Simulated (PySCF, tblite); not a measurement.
# C₆H₁₅BO₂: geometry, infrared bands and NMR shifts, part 2 of 2

tblite 0.8.0 and PySCF 2.14.0. Atoms count from 0.

## (4) NMR shieldings: PBE0/pcSseg-1

What the job is given:

```
{"job": {"kind": "nmr", "xc": "PBE0", "basis": "pcSseg-1"}, "charge": 0, "multiplicity": 1}
B     -2.827555     0.792398    -0.498559
O     -1.377123     0.039981    -0.587216
C     -1.112626    -0.859245     0.479353
C      0.360950    -1.228868     0.291668
C      0.529401    -2.397772    -0.672134
C      0.965965     0.077391    -0.266307
O      1.754928     0.675728     0.733482
C      2.546820     1.748469     0.283413
C     -0.272284     0.925384    -0.640260
H     -2.855454     1.470643    -1.472079
H     -2.822451     1.416588     0.518734
H     -3.610188    -0.098779    -0.510254
H     -1.795868    -1.702000     0.378820
H     -1.283198    -0.361972     1.441848
H      0.838423    -1.455669     1.246153
H      0.035960    -2.180941    -1.616994
H      1.583048    -2.589252    -0.861404
H      0.088495    -3.297172    -0.249508
H      1.587575    -0.121717    -1.152662
H      3.142566     2.066169     1.136544
H      1.935920     2.587418    -0.066456
H      3.212359     1.431614    -0.528740
H     -0.237714     1.352489    -1.643078
H     -0.399682     1.728877     0.096658
```

Method: GIAO PBE0/pcSseg-1 NMR shielding, non-relativistic, gas phase.

Log:

```text
coarse grid: 19080 points
cycle   1  E = -412.2123474591  dE =  1.087e+00  |g| = 6.457e-01  |ddm| = 4.097e+00
cycle   2  E = -412.1638683031  dE =  4.848e-02  |g| = 8.558e-01  |ddm| = 1.271e+00
cycle   3  E = -412.3004527960  dE = -1.366e-01  |g| = 1.092e-01  |ddm| = 7.709e-01
cycle   4  E = -412.3025965820  dE = -2.144e-03  |g| = 3.292e-02  |ddm| = 9.812e-02
cycle   5  E = -412.3028518469  dE = -2.553e-04  |g| = 8.131e-03  |ddm| = 3.156e-02
cycle   6  E = -412.3028651169  dE = -1.327e-05  |g| = 2.980e-03  |ddm| = 7.957e-03
cycle   7  E = -412.3028667903  dE = -1.673e-06  |g| = 7.324e-04  |ddm| = 2.280e-03
final grid: 181456 points
cycle   8  E = -412.3801605864  dE = -6.258e-05  |g| = 1.656e-02  |ddm| = 3.844e-02
cycle   9  E = -412.3801139828  dE =  4.660e-05  |g| = 2.355e-02  |ddm| = 2.281e-02
cycle  10  E = -412.3802119658  dE = -9.798e-05  |g| = 1.934e-03  |ddm| = 1.362e-02
cycle  11  E = -412.3802128433  dE = -8.775e-07  |g| = 2.143e-04  |ddm| = 1.841e-03
cycle  12  E = -412.3802128515  dE = -8.173e-09  |g| = 1.036e-04  |ddm| = 2.815e-04
cycle  13  E = -412.3802128537  dE = -2.222e-09  |g| = 3.255e-05  |ddm| = 1.010e-04
cycle  14  E = -412.3802128539  dE = -1.764e-10  |g| = 8.339e-06  |ddm| = 2.842e-05
converged SCF energy = -412.3802128539

GIAO shielding tensors (ppm)
atom      isotropic    diamagn.    paramagn.     s11        s22        s33       span
  0 B      103.026     187.366     -84.339     73.717     79.937    155.424     81.707
  1 O      282.479     401.286    -118.807    185.615    321.935    339.886    154.271
  2 C      103.387     249.821    -146.434     63.167     93.318    153.674     90.507
  3 C      140.306     247.994    -107.688    115.134    144.117    161.668     46.534
  4 C      165.858     247.379     -81.521    142.231    169.895    185.448     43.217
  5 C       95.743     250.671    -154.928     71.937     84.781    130.510     58.573
  6 O      282.968     398.524    -115.555    241.632    272.835    334.439     92.807
  7 C      126.851     244.512    -117.660     93.579    103.745    183.231     89.652
  8 C      101.440     250.210    -148.769     60.510     93.965    149.846     89.336
  9 H       28.663      29.947      -1.285     25.141     25.983     34.863      9.722
 10 H       28.906      30.346      -1.440     25.115     26.480     35.124     10.009
 11 H       28.691      29.991      -1.299     25.199     25.962     34.912      9.713
 12 H       27.933      31.879      -3.946     23.563     27.661     32.575      9.012
 13 H       27.798      32.274      -4.476     23.604     27.779     32.012      8.409
 14 H       29.450      32.917      -3.467     25.597     28.491     34.261      8.664
 15 H       30.512      30.821      -0.309     26.103     29.950     35.483      9.381
 16 H       30.537      29.764       0.772     25.624     28.658     37.328     11.705
 17 H       30.620      29.190       1.430     25.829     27.782     38.249     12.421
 18 H       28.286      34.716      -6.429     25.900     28.845     30.114      4.214
 19 H       27.892      28.162      -0.271     23.782     25.147     34.746     10.963
 20 H       28.585      29.846      -1.261     24.008     26.866     34.882     10.874
 21 H       28.596      28.826      -0.231     24.816     26.181     34.791      9.976
 22 H       27.122      32.015      -4.893     22.902     27.380     31.082      8.180
 23 H       28.035      32.785      -4.749     22.667     29.591     31.849      9.182
```

Wall time 59 s (1 thread of Arm Neoverse V2, shared host); peak memory 1 GiB.

The references, computed at this level on geometries of the same kind, shield at (ppm): 1H TMS 31.72, 13C TMS 186.9, 17O H2O 336.1, 11B BF3·OEt2 100.1. Their shielding less the atom's gives the shift. The references are single molecules in the gas phase, so shifts against H2O, NH3, PH3, H3PO4 or CFCl3 are not on the usual liquid scales and can be off by tens of ppm. Atoms listed in one row are averaged.

```
        atoms                              environment  σ (ppm)  δ (ppm)  δ scaled to CDCl3
           C5                       sp3 CH bonded to O     95.7     91.2               87.1
           C8                      sp3 CH2 bonded to O    101.4     85.5               81.5
           C2                      sp3 CH2 bonded to O    103.4     83.5               79.6
           C7                methyl carbon bonded to O    126.9     60.1               56.7
           C3                         sp3 CH in a ring    140.3     46.6               43.6
           C4                            methyl carbon    165.9     21.1               18.6
          H22       hydrogen on an sp3 CH2 bonded to O    27.12     4.60               4.44
          H13       hydrogen on an sp3 CH2 bonded to O    27.80     3.92               3.80
          H12       hydrogen on an sp3 CH2 bonded to O    27.93     3.78               3.67
          H23       hydrogen on an sp3 CH2 bonded to O    28.04     3.68               3.58
          H18        hydrogen on an sp3 CH bonded to O    28.29     3.43               3.34
H19, H20, H21  hydrogen on a methyl carbon bonded to O    28.36     3.36               3.27
 H9, H10, H11          hydrogen on a boron bonded to O    28.75     2.96                  –
          H14          hydrogen on an sp3 CH in a ring    29.45     2.27               2.24
H15, H16, H17              hydrogen on a methyl carbon    30.56     1.16               1.20
           B0                   boron bonded to O, 3 H    103.0     -3.0                  –
           O1           donor oxygen of a Lewis adduct    282.5     53.6                  –
           O6                             ether oxygen    283.0     53.1                  –
```

The scaled column applies a straight-line fit of computed shieldings to shifts measured in CDCl3 (root-mean-square error 0.16 ppm for H, 1.9 ppm for C).

Charges from the same density, by scheme (e):

```
atoms  Mulliken    IAO  Hirshfeld  ESP fit
   B0      0.01  -0.31      -0.07    -0.05
   O1     -0.54  -0.17       0.02     0.00
   C2      0.12  -0.06       0.03    -0.28
   C3     -0.31  -0.12      -0.03     0.32
   C4     -0.21  -0.42      -0.12    -0.48
   C5      0.02   0.08       0.05     0.22
   O6     -0.51  -0.39      -0.14    -0.39
   C7     -0.03  -0.20      -0.04    -0.14
   C8      0.15  -0.09       0.02    -0.23
```

Mayer bond orders: B0–O1 0.45, O1–C2 0.81, C2–C3 1.01, C3–C4 1.03, C3–C5 0.95, C5–O6 0.91, O6–C7 0.93, C5–C8 0.99, C8–O1 0.82.

Ring of atoms O1, C2, C3, C5, C8: NICS(0) -7.5, NICS(1) -3.6, NICS(1)zz -3.8 ppm (means of both faces).

Orbitals, density, ELF and potential are computed afterwards from the orbital file.

Frontier orbitals at PBE0/pcSseg-1, with the share of their density that lies nearest to each atom:

```
orbital  energy (eV)                                                 lies on
   HOMO        -7.77                             H10 34 %; H11 24 %; B0 14 %
   LUMO         0.99  H18, H22 about 15 % each; H15, H16, H21 about 7 % each
```

ELF in a plane through or near 8 of the atoms.

Ten even steps from '0' (0.00) to '9' (1.00):
```
0000000000000000000000000000
0000000000000000000000000000
0000000000000000000000000000
0000000000000000000000000000
0000000121000000001110000000
0000003999101210035640000000
0000004999305761047751100000
0000002899105773021328873000
0000489851026147786299997000
0001799930348857266159994000
0000489201642401772005740000
0000010001676520000000000000
0000000000002664000000000000
0000000000036414300000000000
0000000001899716730000000000
0000000001999769971000000000
0000000000376237950000000000
0000000000000000000000000000
0000000000000000000000000000
0000000000000000000000000000
```
The map spans 12.6 Å across and 11.6 Å up, centred on the molecule. Atoms in the plane (x, y in Å): B0 (2.5, 1.5), O1 (1.3, 0.4), C4 (0.2, -2.5), C5 (-0.9, -0.2), C8 (0.0, 1.0), H16 (-0.7, -2.9), H20 (-2.6, 1.9), H21 (-3.4, 0.5).

log10 of the density (e/Å³) in the same plane.

Ten even steps from ' ' (-4.0) to '@' (1.2):
```
                                                        
                                                        
                                                        
              ......        ....::::::::::....          
          ..::------::::::::::::--========--::..        
        ..::==++++++==--==========++****++==--::..      
      ..::==++**##**++==++****++++**####**++==--::..    
    ..::==++**####**++++**####******##@@##**++==--..    
    ..--++**######**++**##%%@@%%%%%%##**####**++--::    
    ..--++**####******##%%####%%@@@@##******++==--..    
    ..::==++++++++**##%%%%##****####**++======--::..    
      ..::----====++**######****++++++==----::::..      
          ....::--====++**####**++====----....          
              ..::--==++####@@##**++----::              
                ..--++**##%%@@%%**++--::..              
                ..--==**########**++--::..              
                  ::--==++++++++++==--..                
                    ..::::::----::::..                  
                          ......                        
                                                        
```
The map spans 12.6 Å across and 11.6 Å up, centred on the molecule. Atoms in the plane (x, y in Å): B0 (2.5, 1.5), O1 (1.3, 0.4), C4 (0.2, -2.5), C5 (-0.9, -0.2), C8 (0.0, 1.0), H16 (-0.7, -2.9), H20 (-2.6, 1.9), H21 (-3.4, 0.5).

On the surface of density 0.002 e/bohr³ the electrostatic potential runs from -1.51 to 1.21 V.

## (5) Results

What follows sums up all 2 parts.

| quantity | value |
| --- | --- |
| strongest single infrared mode (GFN2-xTB) | 2430 cm⁻¹, 242 km/mol |
| zero-point energy (GFN2-xTB) | 128.6 kcal/mol |
| 13C shifts against TMS (PBE0/pcSseg-1) | 91.2, 85.5, 83.5, 60.1, 46.6, 21.1 ppm |
| 1H shifts against TMS (PBE0/pcSseg-1, means over atoms taken as alike) | 4.60, 3.92, 3.78, 3.68, 3.43, 3.36, 2.96, 2.27, 1.16 ppm |
| 11B shifts against BF3·OEt2 (PBE0/pcSseg-1) | -3.0 ppm |
| 17O shifts against H2O (PBE0/pcSseg-1) | 53.6, 53.1 ppm |
| surface potential, least and greatest | -1.51 V and 1.21 V |

What this shows: Relaxing lowered the energy by 1.267 eV in 228 steps; the close pair that moved most is B0–O1, from 1.449 to 1.636 Å. No mode is imaginary among the 66: a minimum at this level. The strongest single mode, at 2430 cm⁻¹, moves mainly H10. GFN2-xTB is a fitted tight-binding method: band positions and strengths are rough. Its intensities can rank the bands wrongly. The most deshielded carbon is C5 (sp3 CH bonded to O), at 91.2 ppm: deshielded by the electronegative neighbour. At PBE0/pcSseg-1: The widest tensor belongs to O1: span 154 ppm, with a paramagnetic part of -119 ppm.
